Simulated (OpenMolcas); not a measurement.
# F, step by step

We compute a series of 9 runs (ROHF/cc-pVDZ, CASSCF(7,4)/cc-pVDZ, CASPT2(7,4)/cc-pVDZ, CASPT2[IPEA 0](7,4)/cc-pVDZ, SC-NEVPT2(7,4)/cc-pVDZ, PC-NEVPT2(7,4)/cc-pVDZ, MC-PDFT[tPBE](7,4)/cc-pVDZ, MC-PDFT[ftPBE](7,4)/cc-pVDZ, and more) of F. 

The calculation is run with OpenMolcas 26.06.

## 1. The energy at ROHF/cc-pVDZ (run 1)

The input, step1.inp:

```
* F Hartree-Fock

&gateway
 baslib = $CurrDir
 coord
 1
 angstrom
 F        0.000000       0.000000       0.000000
 basis = cc-pVDZ
 group = NoSym

&seward

&scf
 uhf
 spin = 2
 prorbitals = 0

&rasscf
 fileorb = $Project.UnaOrb
 spin = 2
 nactel = 1 0 0
 inactive = 4
 ras2 = 1
 outorbitals = Canonical
 orblisting = Nothing
```

The basis set cc-pVDZ is read from a file made from the Basis Set Exchange's data (not shown).

Started as:

```sh
$ export MOLCAS_MEM=1860
$ pymolcas step1.inp > step1.log
```

The program printed:

```text
--- Start Module: gateway ---
[...]
--- Stop Module: gateway /rc=_RC_ALL_IS_WELL_ ---
[...]
      Basis functions           14
[...]
--- Start Module: scf ---
[...]
       Convergence after   9 Iterations
[...]
::    Total SCF energy                                -99.3752403031
[...]
      Total spin, S                                     0.5010024338
[...]
--- Stop Module: scf /rc=_RC_ALL_IS_WELL_ ---
--- Start Module: rasscf ---
[...]
      Number of active orbitals                  1
[...]
      Spin quantum number                      0.5
[...]
      Active orbitals                            1
[...]
      Number of CSFs                             1
[...]
      Number of root(s) required                 1
[...]
      Convergence after  5 iterations
[...]
      printout of CI-coefficients larger than  0.05 for root  1
      energy=     -99.371862
      conf/sym  1     Coeff  Weight
             1  u   1.00000 1.00000
      Natural orbitals and occupation numbers for root  1
      sym 1:   1.000000
      ************************************************************************************************************************
      *                                                    Final results                                                     *
[...]
::    RASSCF root number  1 Total energy:    -99.37186194
[...]
      Total electronic charge=    9.000000
      Total            charge=    0.000000
[...]
      Dipole Moment (debye):
      Origin of the operator (angstrom)=    0.0000    0.0000    0.0000
                   X=  1.7344E-16               Y= -4.2444E-17               Z=  1.4845E-16           Total=  2.3221E-16
      Quadrupole Moment (debye*angstrom):
[...]
--- Stop Module: rasscf /rc=_RC_ALL_IS_WELL_ ---
[...]
```

Wall time 1.6 s (1 thread of Intel Xeon 6975P-C (Granite Rapids), shared host); peak memory 0.37 GiB.

## 2. The F atom: a single-point energy at CASSCF(7,4)/cc-pVDZ (run 2)

The input, step2.input:

```
>>> EXPORT MOLCAS_PRINT=2

&GATEWAY
  BasLib = $CurrDir
  Coord
  1
  angstrom
  F        0.000000       0.000000       0.000000
  Basis = cc-pVDZ
  Group = NoSym

&SEWARD

&RASSCF
  FileOrb = $CurrDir/step1.RasOrb
  Spin = 2
  Nactel = 7 0 0
  Inactive = 1
  Ras2 = 4
  OrbListing = Nothing
  OrbAppear = Compact
```

The basis set cc-pVDZ is read from a file made from the Basis Set Exchange's data (not shown).

Run the same way, it converges to -99.37186 Eh (log not shown).

Runs 3 to 5 aren't shown in full; the table further down has their settings and results.

## 3. The F atom: the energy at PC-NEVPT2(7,4)/cc-pVDZ (run 6)

The input, step6.input:

```
>>> EXPORT MOLCAS_PRINT=2

&GATEWAY
 BasLib=$CurrDir
 Coord
 1
 angstrom
 F        0.000000       0.000000       0.000000
 Basis=cc-pVDZ
 Group=NoSym

&SEWARD

&RASSCF
 FileOrb=$CurrDir/step2.RasOrb
 Spin=2
 Nactel=7 0 0
 Inactive=1
 Ras2=4
 OrbListing=Nothing
 OrbAppear=Compact

&CASPT2
 PC-NEVPT2
 Frozen=1
```

The basis set cc-pVDZ is read from a file made from the Basis Set Exchange's data (not shown).

Started as:

```sh
$ export MOLCAS_MEM=1860
$ pymolcas step6.input > step6.log
```

The program printed:

```text
--- Start Module: gateway ---
[...]
--- Stop Module: gateway /rc=_RC_ALL_IS_WELL_ ---
[...]
      Basis functions           14
[...]
--- Start Module: rasscf ---
[...]
      Number of active orbitals                  4
[...]
      Spin quantum number                      0.5
[...]
      Active orbitals                            4
[...]
      Number of CSFs                             4
[...]
      Number of root(s) required                 1
[...]
      Convergence after  4 iterations
[...]
      printout of CI-coefficients larger than  0.05 for root  1
      energy=     -99.371862
      conf/sym  1111     Coeff  Weight
             1  222u   1.00000 1.00000
      Natural orbitals and occupation numbers for root  1
      sym 1:   2.000000   2.000000   2.000000   1.000000
      ************************************************************************************************************************
      *                                                    Final results                                                     *
[...]
::    RASSCF root number  1 Total energy:    -99.37186194
[...]
      Total electronic charge=    9.000000
      Total            charge=   -0.000000
[...]
      Dipole Moment (debye):
      Origin of the operator (angstrom)=    0.0000    0.0000    0.0000
                   X=  1.7344E-16               Y= -4.2444E-17               Z=  1.4845E-16           Total=  2.3221E-16
      Quadrupole Moment (debye*angstrom):
[...]
--- Stop Module: rasscf /rc=_RC_ALL_IS_WELL_ ---
--- Start Module: caspt2 ---
[...]
      E2 (Variational):          -0.1282634360
[...]
      E2 (Variational):          -0.1279886901
      Total energy:             -99.4998506302
[...]
      Reference weight:           0.98084
[...]
::    PC-NEVPT2 Root  1     Total energy:    -99.50012538
[...]
--- Stop Module: caspt2 /rc=_RC_ALL_IS_WELL_ ---
[...]
```

It took 1.2 s on 1 thread of Intel Xeon 6975P-C (Granite Rapids), shared host; peak memory 0.37 GiB.

Runs 7 to 8 aren't shown in full; the table further down has their settings and results.

## 4. The F atom: a single-point energy at MRCI(7,4)/cc-pVDZ (run 9)

The input, step9.input:

```
* F MRCI
>>> EXPORT MOLCAS_PRINT=2

&GATEWAY
  BasLib
  $CurrDir
  Coord
  1
  angstrom
  F        0.000000       0.000000       0.000000
  Basis
  cc-pVDZ
  Group
  NoSym

&SEWARD

&RASSCF
  FileOrb
  $CurrDir/step2.RasOrb
  Spin
  2
  Nactel
  7 0 0
  Inactive
  1
  Ras2
  4
  OrbListing
  Nothing
  OrbAppear
  Compact

&MOTRA
  LumOrb
  Frozen
  1

&GUGA
  Electrons
  7
  Spin
  2
  Inactive
  0
  Active
  4
  CIAll
  1

&MRCI
  SDCI
```

The basis set cc-pVDZ is read from a file made from the Basis Set Exchange's data (not shown).

Run the same way, it converges to -99.52370 Eh (log not shown).

## 5. The series

```csv
run,level,active rule,inactive,energy (Eh),dipole moment (D) of the reference,wall time
1,ROHF/cc-pVDZ,–,–,-99.371862,0.00,1.6 s
2,"CASSCF(7,4)/cc-pVDZ",full valence,1,-99.371862,0.00,1.1 s
3,"CASPT2(7,4)/cc-pVDZ",full valence,1,-99.518267,0.00,1.2 s
4,"CASPT2[IPEA 0](7,4)/cc-pVDZ",full valence,1,-99.520017,0.00,1.1 s
5,"SC-NEVPT2(7,4)/cc-pVDZ",full valence,1,-99.499851,0.00,1.2 s
6,"PC-NEVPT2(7,4)/cc-pVDZ",full valence,1,-99.500125,0.00,1.2 s
7,"MC-PDFT[tPBE](7,4)/cc-pVDZ",full valence,1,-99.615401,0.00,1.6 s
8,"MC-PDFT[ftPBE](7,4)/cc-pVDZ",full valence,1,-99.646141,0.00,1.6 s
9,"MRCI(7,4)/cc-pVDZ",full valence,1,-99.523704,0.00,1.8 s
```

## 6. Outcome

| quantity | value |
| --- | --- |
| F atom, run 9: total energy | -99.52370 Eh |
| F atom, run 9: dipole moment (CASSCF density) | 0.00 D |

**Reading.** Below the ROHF energy at the same shape and in the same basis (cc-pVDZ): CASSCF(7,4) +0.0 mEh; CASPT2(7,4) -146.4 mEh; CASPT2[IPEA 0](7,4) -148.2 mEh; SC-NEVPT2(7,4) -128.0 mEh; PC-NEVPT2(7,4) -128.3 mEh; MRCI(7,4) -151.8 mEh. Active-space methods hold only the correlation inside their space unless a perturbation or CI step follows. All runs together took 13 s, the longest 1.8 s.
